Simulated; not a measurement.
# Li3WS4: one candidate of a structure search, part 3 of 3

Aim: relax a trial structure of Li3WS4 and see where it ends.

DFT PBE, scalar-relativistic, plane waves, PAW. Earlier steps stand in the parts before.

**4. Relaxation on the finer mesh**

The end of the coarse run is made exact in the group found at a tolerance of 0.06 Å and reduced to its primitive cell.

File input.yaml:

```yaml
crystal:
  lattice:
    - [-3.0746567202, 3.0746567202, 3.0746567202]
    - [3.0746567202, -3.0746567202, 3.0746567202]
    - [3.0746567202, 3.0746567202, -3.0746567202]
  atoms:
    - { symbol: Li, position: [0.0, 0.5, 0.5] }
    - { symbol: Li, position: [0.5, 0.0, 0.5] }
    - { symbol: Li, position: [0.5, 0.5, 0.0] }
    - { symbol: W, position: [0.0, 0.0, 0.0] }
    - { symbol: S, position: [0.5, 0.5, 0.5] }
    - { symbol: S, position: [0.0, 0.0, 0.5] }
    - { symbol: S, position: [0.0, 0.5, 0.0] }
    - { symbol: S, position: [0.5, 0.0, 0.0] }
basis:
  ecutwfc: 420
kpoints:
  mp_grid: { grid: [10, 10, 10] }
hamiltonian:
  xc: pbe
scf:
  occupations: { method: gaussian, width: 0.1 }
output:
  forces: true
  stress: true
  eigenvalues: true
  write_density: true
  write_potential: true
  elf: true
  volumetric_format: npy
relax:
  adjacent_minimum: "off"
  f_tol: 0.01
  max_steps: 80
  cell: { stress_tol: 0.05 }
```

Launch:

```sh
$ dft run input.yaml --threads 1 --pin off --max-ram 2048MiB --backend cpu --events-out ev --progress --plain --runs-dir out
```

The log of the run:

```text
Warning: RAYON_NUM_THREADS=1 ignored (pool sized by the plan → 1); use --threads N
Engine: dft, x86_64-unknown-linux-gnu
Pseudopotentials: kind: paw
Pseudopotential: Li, paw, valence charge 3, recommended cutoff 420 eV (normal), Li.paw
Pseudopotential: W, paw, valence charge 14, recommended cutoff 420 eV (normal), W.paw
Pseudopotential: S, paw, valence charge 6, recommended cutoff 420 eV (normal), S.paw
Functional definition: PBE
  parameter kappa = 0.804
  parameter beta = 0.06672455060314922
  exchange = pbe_x(kappa = kappa, mu = beta*pi^2/3)
  correlation = pbe_c(beta = beta)
Crystal: 8 atoms, lattice volume = 116.265 Å³
Basis set: ecut = 420 eV, 2243 PW (Γ), exchange–correlation on 72×72×72 points (8 copies of the dense FFT grid, shifted against one another)
Bands: 32, of which v1, the nominal top of the filled ones, is band 24 counted from 1 (23 counted from 0)
Symmetry: 48 space group operations
Space group: Im-3m (ITA 229), of the structure as read, at distance tolerance 4.9e-5 Å
k-points: 47 of 1000
Non-local potential: Li, projectors of the file, l = 0: 3, l = 1: 2, l = 2: 1
Non-local potential: W, projectors of the file, l = 0: 3, l = 1: 2, l = 2: 2, l = 3: 1
Non-local potential: S, projectors of the file, l = 0: 2, l = 1: 2, l = 2: 2
PAW form: soft (Blöchl's): semilocal exchange-correlation on the pseudo side does not see the compensation charge
PAW one-centre angular grid: Li, 110 points (default); XC on 64 Gauss nodes
PAW one-centre angular grid: W, 590 points (default); XC on 64 Gauss nodes
PAW one-centre angular grid: S, 110 points (default); XC on 64 Gauss nodes
Initial density: superposition of atomic densities (neutral atoms: chi_scale 0, normalization atom), corrected by the library's trained network
Initial wavefunctions: pseudopotential atomic-orbital guess
Functional: x = pbe(κ = 0.804, μ = 0.2195149727645171), c = pbe(β = 0.06672455060314922)
SCF iter   1: F=—  HF=-14609.507317 eV  |F-HF|=—  |Δ(HF+E_count)|=         —  Δρ=3.83e-3  dr2=1.22e-2  ethr=1.77e-3  ⟨swp⟩=6.5  Hψ=6974  notcnv=0  defer=6
preconditioner: auto → Kerker (q_TF=auto, 2.346 Å⁻¹)  [metal: Δε(μ)=0.013 eV  Ē_g=8.640 eV  σ=0.100 eV  W_gap=0.08  n_scr=18 (ndim 8)  ℏωp=19.8 eV  f_vac=0.000  D(μ)=8.04/eV (n_scr^D=78)]
SCF iter   2: F=—  HF=-14609.505441 eV  |F-HF|=—  |Δ(HF+E_count)|=   1.88e-3  Δρ=2.25e-3  dr2=5.38e-3  ethr=2.59e-5  ⟨swp⟩=1.0  Hψ=1880  notcnv=0  defer=8
SCF iter   3: F=—  HF=-14609.504387 eV  |F-HF|=—  |Δ(HF+E_count)|=   1.05e-3  Δρ=3.84e-4  dr2=2.45e-4  ethr=1.14e-5  ⟨swp⟩=2.6  Hψ=2227  notcnv=0  defer=8
SCF iter   4: F=—  HF=-14609.504338 eV  |F-HF|=—  |Δ(HF+E_count)|=   4.84e-5  Δρ=1.21e-4  dr2=2.65e-5  ethr=5.21e-7  ⟨swp⟩=2.1  Hψ=2203  notcnv=0  defer=8
SCF iter   5: F=—  HF=-14609.504073 eV  |F-HF|=—  |Δ(HF+E_count)|=   2.65e-4  Δρ=2.55e-5  dr2=9.11e-7  ethr=5.63e-8  ⟨swp⟩=2.7  Hψ=2461  notcnv=0  defer=8
SCF iter   6: F=-14609.504073 eV  HF=-14609.504073 eV  |F-HF|=8.75e-9  |Δ(HF+E_count)|=   2.24e-7  Δρ=5.61e-6  dr2=4.68e-8  ethr=2.13e-10  ⟨swp⟩=12.6  Hψ=10146  notcnv=0
SCF 1 converged in 6 iterations: F = -14609.504073 eV  dr2 = 4.68e-8
relax step   1: F+E_penalty+E_count = -14609.50407305 eV  Δ(F+E_penalty+E_count) = +0.000e0 eV  max|allowed force component| = 4.791e-30 eV/Å  Δτ_max = 0.0000 Å  P = -0.679 GPa  Ω = 116.265 Å³  (6 SCF iters, dr2 threshold 1.00e-7 eV, accepted)
Crystal: 8 atoms, lattice volume = 115.017 Å³
Initial density: handed on by an earlier stage of this run
Initial wavefunctions: those handed on with the density
iter 1 solved again at ethr=2.39e-7 eV; its pass at ethr=3.10e-3 eV (dr2=1.12e-4 eV) is discarded
SCF iter   1: F=—  HF=-14609.506383 eV  |F-HF|=—  |Δ(HF+E_count)|=         —  Δρ=3.55e-4  dr2=8.46e-5  ethr=2.39e-7  ⟨swp⟩=2.9  Hψ=7462  notcnv=0
preconditioner: auto → Kerker (q_TF=auto, 2.350 Å⁻¹)  [metal: Δε(μ)=0.005 eV  Ē_g=8.708 eV  σ=0.100 eV  W_gap=0.03  n_scr=18 (ndim 8)  ℏωp=19.9 eV  f_vac=0.000  D(μ)=7.95/eV (n_scr^D=78)]
SCF iter   2: F=—  HF=-14609.506100 eV  |F-HF|=—  |Δ(HF+E_count)|=   2.83e-4  Δρ=2.07e-4  dr2=3.12e-5  ethr=1.80e-7  ⟨swp⟩=1.0  Hψ=1504  notcnv=0
SCF iter   3: F=—  HF=-14609.506088 eV  |F-HF|=—  |Δ(HF+E_count)|=   1.26e-5  Δρ=2.96e-5  dr2=2.18e-6  ethr=6.63e-8  ⟨swp⟩=2.4  Hψ=2033  notcnv=0
iter 4 did not close the SCF: its close was put off for the readings that it lacked (scf_convergence_deferred on its scf_iter line)
SCF iter   4: F=-14609.506087 eV  HF=-14609.506087 eV  |F-HF|=7.47e-9  |Δ(HF+E_count)|=   5.17e-7  Δρ=8.22e-6  dr2=8.49e-8  ethr=4.63e-9  ⟨swp⟩=2.1  Hψ=2452  notcnv=0
iter 5 did not close the SCF: its close was put off for the readings that it lacked (scf_convergence_deferred on its scf_iter line)
SCF iter   5: F=-14609.506087 eV  HF=-14609.506087 eV  |F-HF|=4.17e-9  |Δ(HF+E_count)|=   5.58e-9  Δρ=2.58e-6  dr2=1.04e-8  ethr=1.81e-10  ⟨swp⟩=1.9  Hψ=2464  notcnv=0
SCF iter   6: F=-14609.506087 eV  HF=-14609.506087 eV  |F-HF|=8.37e-11  |Δ(HF+E_count)|=  3.64e-11  Δρ=3.69e-7  dr2=2.06e-10  ethr=2.22e-11  ⟨swp⟩=5.0  Hψ=7934  notcnv=0
SCF 2 converged in 6 iterations: F = -14609.506087 eV  dr2 = 2.06e-10
relax step   2: F+E_penalty+E_count = -14609.50608710 eV  Δ(F+E_penalty+E_count) = -2.014e-3 eV  max|allowed force component| = 3.514e-30 eV/Å  Δτ_max = 0.0000 Å  P = +0.195 GPa  Ω = 115.017 Å³  energy of the carried Pulay correction = +9.708e-5 eV  (6 SCF iters, dr2 threshold 8.00e-7 eV, accepted)
Crystal: 8 atoms, lattice volume = 115.293 Å³
iter 1 solved again at ethr=1.39e-8 eV; its pass at ethr=3.10e-3 eV (dr2=6.54e-6 eV) is discarded
SCF iter   1: F=—  HF=-14609.506486 eV  |F-HF|=—  |Δ(HF+E_count)|=         —  Δρ=7.96e-5  dr2=4.37e-6  ethr=1.39e-8  ⟨swp⟩=2.8  Hψ=7135  notcnv=0
preconditioner: auto → Kerker (q_TF=auto, 2.349 Å⁻¹)  [metal: Δε(μ)=0.008 eV  Ē_g=8.696 eV  σ=0.100 eV  W_gap=0.04  n_scr=18 (ndim 8)  ℏωp=19.9 eV  f_vac=0.000  D(μ)=7.99/eV (n_scr^D=78)]
SCF iter   2: F=—  HF=-14609.506231 eV  |F-HF|=—  |Δ(HF+E_count)|=   2.55e-4  Δρ=4.63e-5  dr2=1.57e-6  ethr=9.31e-9  ⟨swp⟩=1.9  Hψ=2355  notcnv=0
SCF iter   3: F=—  HF=-14609.506231 eV  |F-HF|=—  |Δ(HF+E_count)|=   6.09e-7  Δρ=6.92e-6  dr2=1.25e-7  ethr=3.33e-9  ⟨swp⟩=2.4  Hψ=2204  notcnv=0
iter 4 did not close the SCF: its close was put off for the readings that it lacked (scf_convergence_deferred on its scf_iter line)
SCF iter   4: F=-14609.506231 eV  HF=-14609.506231 eV  |F-HF|=6.05e-9  |Δ(HF+E_count)|=   2.12e-8  Δρ=2.20e-6  dr2=9.12e-9  ethr=2.66e-10  ⟨swp⟩=2.1  Hψ=2533  notcnv=0
iter 5 did not close the SCF: its close was put off for the readings that it lacked (scf_convergence_deferred on its scf_iter line)
SCF iter   5: F=-14609.506231 eV  HF=-14609.506231 eV  |F-HF|=5.28e-10  |Δ(HF+E_count)|=  2.18e-11  Δρ=9.25e-7  dr2=1.25e-9  ethr=1.94e-11  ⟨swp⟩=1.0  Hψ=1504  notcnv=0
SCF iter   6: F=-14609.506231 eV  HF=-14609.506231 eV  |F-HF|=0.00e0  |Δ(HF+E_count)|=  3.46e-11  Δρ=9.26e-8  dr2=1.08e-11  ethr=2.66e-12  ⟨swp⟩=4.1  Hψ=7229  notcnv=0
SCF 3 converged in 6 iterations: F = -14609.506231 eV  dr2 = 1.08e-11
relax step   3: F+E_penalty+E_count = -14609.50623074 eV  Δ(F+E_penalty+E_count) = -1.436e-4 eV  max|allowed force component| = 3.063e-30 eV/Å  Δτ_max = 0.0000 Å  P = -0.003 GPa  Ω = 115.293 Å³  energy of the carried Pulay correction = +7.551e-5 eV  (6 SCF iters, accepted)
Initial wavefunctions: pseudopotential atomic-orbital guess (no wavefunctions were taken with the density)
iter 1 solved again at ethr=5.91e-8 eV; its pass at ethr=3.10e-3 eV (dr2=2.78e-5 eV) is discarded
SCF iter   1: F=—  HF=-14609.506413 eV  |F-HF|=—  |Δ(HF+E_count)|=         —  Δρ=8.21e-6  dr2=1.72e-8  ethr=5.91e-8  ⟨swp⟩=3.0  Hψ=10442  notcnv=0
preconditioner: auto → Kerker (q_TF=auto, 2.349 Å⁻¹)  [metal: Δε(μ)=0.007 eV  Ē_g=8.696 eV  σ=0.100 eV  W_gap=0.04  n_scr=18 (ndim 8)  ℏωp=19.9 eV  f_vac=0.000  D(μ)=7.99/eV (n_scr^D=78)]
SCF iter   2: F=—  HF=-14609.506160 eV  |F-HF|=—  |Δ(HF+E_count)|=   2.53e-4  Δρ=4.26e-6  dr2=3.74e-9  ethr=3.66e-11  ⟨swp⟩=2.6  Hψ=2731  notcnv=0
SCF iter   3: F=—  HF=-14609.506160 eV  |F-HF|=—  |Δ(HF+E_count)|=   2.11e-9  Δρ=1.64e-6  dr2=4.60e-10  ethr=7.95e-12  ⟨swp⟩=1.1  Hψ=1596  notcnv=0
iter 4 did not close the SCF: its close was put off for the readings that it lacked (scf_convergence_deferred on its scf_iter line)
SCF iter   4: F=-14609.506160 eV  HF=-14609.506160 eV  |F-HF|=9.09e-12  |Δ(HF+E_count)|=  5.11e-10  Δρ=2.30e-7  dr2=3.46e-11  ethr=1.00e-12  ⟨swp⟩=2.3  Hψ=2568  notcnv=0
iter 5 did not close the SCF: its close was put off for the readings that it lacked (scf_convergence_deferred on its scf_iter line)
SCF iter   5: F=-14609.506160 eV  HF=-14609.506160 eV  |F-HF|=7.28e-12  |Δ(HF+E_count)|=  3.64e-12  Δρ=5.75e-8  dr2=6.40e-12  ethr=1.00e-12  ⟨swp⟩=1.0  Hψ=1504  notcnv=0
iter 6 did not close the SCF: its close was put off for the readings that it lacked (scf_convergence_deferred on its scf_iter line)
SCF iter   6: F=-14609.506160 eV  HF=-14609.506160 eV  |F-HF|=3.64e-12  |Δ(HF+E_count)|=  5.46e-12  Δρ=2.43e-8  dr2=1.12e-12  ethr=1.00e-12  ⟨swp⟩=1.0  Hψ=1504  notcnv=0
iter 7 did not close the SCF: its close was put off for the readings that it lacked (scf_convergence_deferred on its scf_iter line)
SCF iter   7: F=-14609.506160 eV  HF=-14609.506160 eV  |F-HF|=0.00e0  |Δ(HF+E_count)|=  1.82e-12  Δρ=1.13e-8  dr2=2.83e-13  ethr=1.00e-12  ⟨swp⟩=1.0  Hψ=1504  notcnv=0
SCF iter   8: F=-14609.506160 eV  HF=-14609.506160 eV  |F-HF|=3.64e-12  |Δ(HF+E_count)|=    0.00e0  Δρ=6.28e-9  dr2=9.09e-14  ethr=1.00e-12  ⟨swp⟩=2.4  Hψ=4365  notcnv=0
SCF 4 converged in 8 iterations: F = -14609.506160 eV  dr2 = 9.09e-14
relax step   4: F+E_penalty+E_count = -14609.50615999 eV  Δ(F+E_penalty+E_count) = +7.075e-5 eV  max|allowed force component| = 4.549e-30 eV/Å  Δτ_max = 0.0000 Å  P = -0.003 GPa  Ω = 115.293 Å³  stress off target by 2.59e-3 GPa  SCF on the basis re-selected at this cell (its energy is not comparable with the rows above)  (8 SCF iters)
basis re-selected at this cell: Δ(F+E_penalty+E_count) = +7.075e-5 eV, ΔP = +0.000 GPa vs the last step (what re-selecting the basis moved, of the pressure what is left beyond the Pulay correction that the steps carried, after the strain that the cell walked since its last selection, with what the two solves' SCF thresholds leave and, on support functions, any second-order correction that the steps lacked; it is no measure of the basis error at this ecutwfc). This SCF's stress stands 2.59e-3 GPa from its target on what of the cell is left free (relax.cell.stress_tol is 5.00e-2 GPa) and its largest allowed force component is 4.55e-30 eV/Å (relax.f_tol is 1.00e-2 eV/Å): within both
SCF converged after 8 iterations
Free energy (F): -14609.506160 eV
Harris-Foulkes:  -14609.506160 eV  (|F-HF|=3.64e-12)
Internal energy: -14609.466210 eV  (E = F + TS)
E sigma→0 (E₀):  -14609.486185 eV
Entropy (-TS):   -0.039950 eV (-4.994 meV/atom)
Fermi energy:    9.031883 eV
--- Per-component energies (eV) ---
  E_band       = -419.166299
  E_kinetic    = 943.980858
  E_local      = -1794.369939  (includes V_loc(G=0)·N_el)
  E_nonlocal   = 17.496966
  E_hartree    = 613.878615
  E_xc         = -687.764778
  E_vxc        = -630.533250  (∫ρ·V_xc dr)
  E_paw        = -11026.920581  (= ΣΔE_a)
  E_vpaw       = -183.498135  (= ΣTr[D̂ρ^β])
  E_aug_tail   = -0.000018  (compensation charges beyond the density's cutoff)
  E_ewald      = -2675.767332
  E_smearing   = -0.039950  (= −TS)
  E_closure    = 0.000000  (closes the sum)
  Σ components = -14609.506160   (vs F -14609.506160, Δ=0.00e0)
--- Forces (eV/Å), atoms counted from 1 ---
  atom   1  Li     0.00000000    -0.00000000    -0.00000000
  atom   2  Li     0.00000000     0.00000000    -0.00000000
  atom   3  Li     0.00000000    -0.00000000     0.00000000
  atom   4  W     -0.00000000     0.00000000     0.00000000
  atom   5  S      0.00000000    -0.00000000     0.00000000
  atom   6  S      0.00000000    -0.00000000    -0.00000000
  atom   7  S      0.00000000    -0.00000000    -0.00000000
  atom   8  S      0.00000000    -0.00000000    -0.00000000
  max |Σ_I F_I| component: 1.56e-29 eV/Å
--- Stress (GPa, compression-positive) ---
       -0.002591      -0.000000      -0.000000
        0.000000      -0.002591      -0.000000
       -0.000000       0.000000      -0.002591
  P = ⅓ Tr σ = -0.0026 GPa (-0.026 kbar)
--- Band table (eV; the first three rows and the last of 47) ---
  k-point 0: bands = ["-66.0028", "-36.7046", "-36.6945", "-36.6945", "-30.1880", "-30.1880", "-30.1880", "-5.6455", "-3.2120", "-3.2120", "-3.2120", "3.7216", "3.7216", "3.7216", "4.0413", "4.0413", "4.0413", "7.3331", "7.3331", "8.0994", "8.0994", "8.0994", "8.9965", "8.9965", "8.9965", "9.0943", "9.5576", "10.0237", "10.0237", "13.1765", "13.1765", "14.2752"]
  k-point 1: bands = ["-66.0028", "-36.7043", "-36.6947", "-36.6945", "-30.1881", "-30.1880", "-30.1880", "-5.5931", "-3.2750", "-3.2307", "-3.2060", "3.5893", "3.7465", "3.7622", "4.0549", "4.0631", "4.1705", "7.1200", "7.2908", "7.9168", "7.9441", "8.2332", "8.3802", "8.9703", "9.1078", "9.8787", "9.9262", "9.9330", "10.0379", "13.2982", "13.3119", "14.4565"]
  k-point 2: bands = ["-66.0028", "-36.7037", "-36.6953", "-36.6945", "-30.1883", "-30.1882", "-30.1879", "-5.4395", "-3.4571", "-3.2786", "-3.1903", "3.2713", "3.7996", "3.8751", "4.1217", "4.1493", "4.5455", "6.6676", "6.9106", "7.2843", "8.0836", "8.3203", "8.4860", "8.8580", "9.1593", "9.4972", "9.7234", "10.9138", "11.0827", "13.6116", "13.6403", "14.9584"]
  k-point 46: bands = ["-66.0028", "-36.7009", "-36.7009", "-36.6916", "-30.1891", "-30.1891", "-30.1891", "-4.2024", "-4.2024", "-4.2024", "-1.8312", "1.3162", "2.7348", "2.7348", "3.7370", "3.7370", "3.7370", "7.8407", "7.8407", "7.8407", "9.2831", "9.2831", "9.2831", "9.3830", "9.3830", "11.8699", "11.8699", "11.8699", "13.4580", "13.4580", "13.4580", "14.8797"]
--- Relaxed structure (3 steps of the walk, 3 accepted, 1 SCFs on fresh bases) ---
  F+E_penalty+E_count = -14609.50615999 eV   max|allowed force component| = 4.549e-30 eV/Å   (the final SCF, on the basis selected at the relaxed cell)
  cell:  # Å, volume = 115.2933 Å³
    - [-3.066064998624748, 3.066064998624748, 3.066064998624748]
    - [3.066064998624748, -3.066064998624748, 3.066064998624748]
    - [3.066064998624748, 3.066064998624748, -3.066064998624748]
  atoms:
    - { symbol: Li, position: [8.600634129348734e-36, 0.5, 0.5] }
    - { symbol: Li, position: [0.5, 7.815235653129126e-36, 0.5] }
    - { symbol: Li, position: [0.5, 0.5, -3.723415640075451e-36] }
    - { symbol: W, position: [-6.473905702422475e-37, 6.27510072416284e-36, 5.1281489264868485e-36] }
    - { symbol: S, position: [0.5, 0.5, 0.5] }
    - { symbol: S, position: [0.0, 0.0, 0.5] }
    - { symbol: S, position: [0.0, 0.5, 0.0] }
    - { symbol: S, position: [0.5, 0.0, 0.0] }
```

Wall time 44 s (1 thread of Intel Xeon Platinum 8259CL at 2.50GHz (Skylake/Cascade Lake), shared host); peak memory 0.61 GiB.

Relaxation path:

| step | E - E(step 1) (eV/cell) | largest force component (eV/Å) | pressure (GPa) | volume (Å³) |
| --- | --- | --- | --- | --- |
| 1 | 0.0000 | 0.0000 | -0.68 | 116.27 |
| 2 | -0.0020 | 0.0000 | 0.19 | 115.02 |
| 3 | -0.0022 | 0.0000 | 0.00 | 115.29 |
| 4 | -0.0021 | 0.0000 | 0.00 | 115.29 |

Step 1 is the start. Step 4 repeats the geometry before it on a plane-wave basis chosen anew for that cell, so its energy need not be comparable with the rows above.

Lengths and angles in the start's conventional setting:

|  | before | after | change |
| --- | --- | --- | --- |
| a (Å) | 6.149 | 6.132 | -0.3 % |
| b (Å) | 6.149 | 6.132 | -0.3 % |
| c (Å) | 6.149 | 6.132 | -0.3 % |
| volume (Å³/atom) | 14.53 | 14.41 | -0.8 % |
| shortest distance (Å) | 2.663 | 2.655 | -0.3 % |
| space group (0.01 Å) | Im-3m | Im-3m | same |

Forces and stress were held to the start's 48 operations: a distortion of lower symmetry was not tested.

Axes a, b and c in the maps are those of this run's conventional cell (a, b, c = 6.132, 6.132, 6.132 Å).

Density in a lattice plane of the grid's cell (edges 6.13 and 6.13 Å, at 0.000 of the third edge), which holds Li and W.

Ten even steps from '0' (0.05 e/Å³) to '9' (8.55 e/Å³):
```
554100000002520000000145
432000000000000000000023
110000000000000000000001
000000000000000000000000
000000000000000000000000
000000000000000000000000
000000000000000000000000
000000000000000000000000
520000000002520000000002
961000000016961000000016
520000000002520000000002
000000000000000000000000
000000000000000000000000
000000000000000000000000
000000000000000000000000
000000000000000000000000
110000000000000000000001
432000000000000000000023
554100000002520000000145
455200000016961000000255
```
Columns run along the first of these edges and rows up along the second, over one cell in 24 and 20 even steps from the bottom left corner. Atoms in the plane (fractional): Li at (0.50, 0.00), Li at (0.50, 0.50), Li at (0.00, 0.50), W at (0.00, 0.00).

ELF in the same plane.

Ten even steps from '0' (0.00) to '9' (0.99):
```
457532210027972001223575
775211111001210011111257
542111111100000111111124
221111111100000111111112
222111111100000111111122
111111111100000111111111
000111111100000111111100
100001110001210001110000
972000000027972000000027
995000000059995000000059
972000000027972000000027
100001110001210001110000
000111111100000111111100
111111111100000111111111
222111111100000111111122
221111111100000111111112
542111111100000111111124
775211111001210011111257
457532210027972001223575
027742210049994001224772
```
Columns run along the first of these edges and rows up along the second, over one cell in 24 and 20 even steps from the bottom left corner. Atoms in the plane (fractional): Li at (0.50, 0.00), Li at (0.50, 0.50), Li at (0.00, 0.50), W at (0.00, 0.00).

Both are smooth fields of the valence electrons: close to the nuclei they are not physical.

Outside the cores ELF peaks at 0.88 in the shell around S, 0.9 Å from S.

**5. Changed: ecutwfc 700 eV, scf.algorithm density_mixing, preconditioner resta**

File input.yaml:

```yaml
crystal:
  lattice:
    - [-3.0660649986, 3.0660649986, 3.0660649986]
    - [3.0660649986, -3.0660649986, 3.0660649986]
    - [3.0660649986, 3.0660649986, -3.0660649986]
  atoms:
    - { symbol: Li, position: [0.0, 0.5, 0.5] }
    - { symbol: Li, position: [0.5, 0.0, 0.5] }
    - { symbol: Li, position: [0.5, 0.5, 0.0] }
    - { symbol: W, position: [0.0, 0.0, 0.0] }
    - { symbol: S, position: [0.5, 0.5, 0.5] }
    - { symbol: S, position: [0.0, 0.0, 0.5] }
    - { symbol: S, position: [0.0, 0.5, 0.0] }
    - { symbol: S, position: [0.5, 0.0, 0.0] }
basis:
  ecutwfc: "700 eV"
kpoints:
  mp_grid: { grid: [10, 10, 10] }
hamiltonian:
  xc: pbe
scf:
  occupations: { method: gaussian, width: 0.1 }
  algorithm: density_mixing
  mixing: { preconditioner: resta }
output:
  forces: true
  eigenvalues: true
  stress: true
```

Launch:

```sh
$ dft run input.yaml --threads 1 --pin off --max-ram 2048MiB --backend cpu --events-out ev --progress --plain --runs-dir out
```

The log of the run, shortened:

```text
Warning: RAYON_NUM_THREADS=1 ignored (pool sized by the plan → 1); use --threads N
[...]
[... 5 set-up lines as earlier in the session ...]
[...]
Crystal: 8 atoms, lattice volume = 115.293 Å³
[...]
  atom   5  S      0.00000000    -0.00000000     0.00000000
  atom   6  S      0.00000000     0.00000000    -0.00000000
  atom   7  S      0.00000000     0.00000000     0.00000000
  atom   8  S      0.00000000    -0.00000000    -0.00000000
[...]
--- Stress (GPa, compression-positive) ---
       -0.006870      -0.000000       0.000000
        0.000000      -0.006870      -0.000000
       -0.000000      -0.000000      -0.006870
  P = ⅓ Tr σ = -0.0069 GPa (-0.069 kbar)
--- Band table (eV; the first three rows and the last of 47) ---
[...]
```

It took 20 s on 1 thread of Intel Xeon Platinum 8259CL at 2.50GHz (Skylake/Cascade Lake), shared host; peak memory 0.75 GiB.

| run | ending | energy change | pressure (GPa) | gap (eV) | force (eV/Å) | cycles | time |
| --- | --- | --- | --- | --- | --- | --- | --- |
| step 4 | converged | 0 | 0.0 | 0.00 | 0.00 | - | 44 s |
| variant | converged | -0.4 meV/atom | 0.0 | 0.00 | 0.00 | 7 | 20 s |

Changing the cutoff, solver and mixing hardly moves the energy: -0.4 meV/atom.

**6. Results**

What follows sums up all 3 parts. Changes of volume or cell count from the first structure of part 1.

| quantity | value |
| --- | --- |
| symmetry at the end (tolerance 0.05 Å) | space group Im-3m (No. 229) |
| conventional cell | a = 6.132 Å, b = 6.132 Å, c = 6.132 Å, α = 90.00°, β = 90.00°, γ = 90.00° |
| volume | 14.41 Å³/atom |
| energy over the elements | -0.30 eV/atom |
| gap on the mesh | none (metal) |

In words: The space group Im-3m (No. 229) is kept, and the volume per atom shrinks by 28.7 % from the first guess. It lies below the elements, which doesn't yet make it stable: competing phases were not computed in this session. No finished test with a distortion of lower symmetry is shown, so the end may be a saddle point. Spin-orbit coupling is left out for W. Spin polarisation is off in the runs that give these values; a magnetic solution could lie lower.
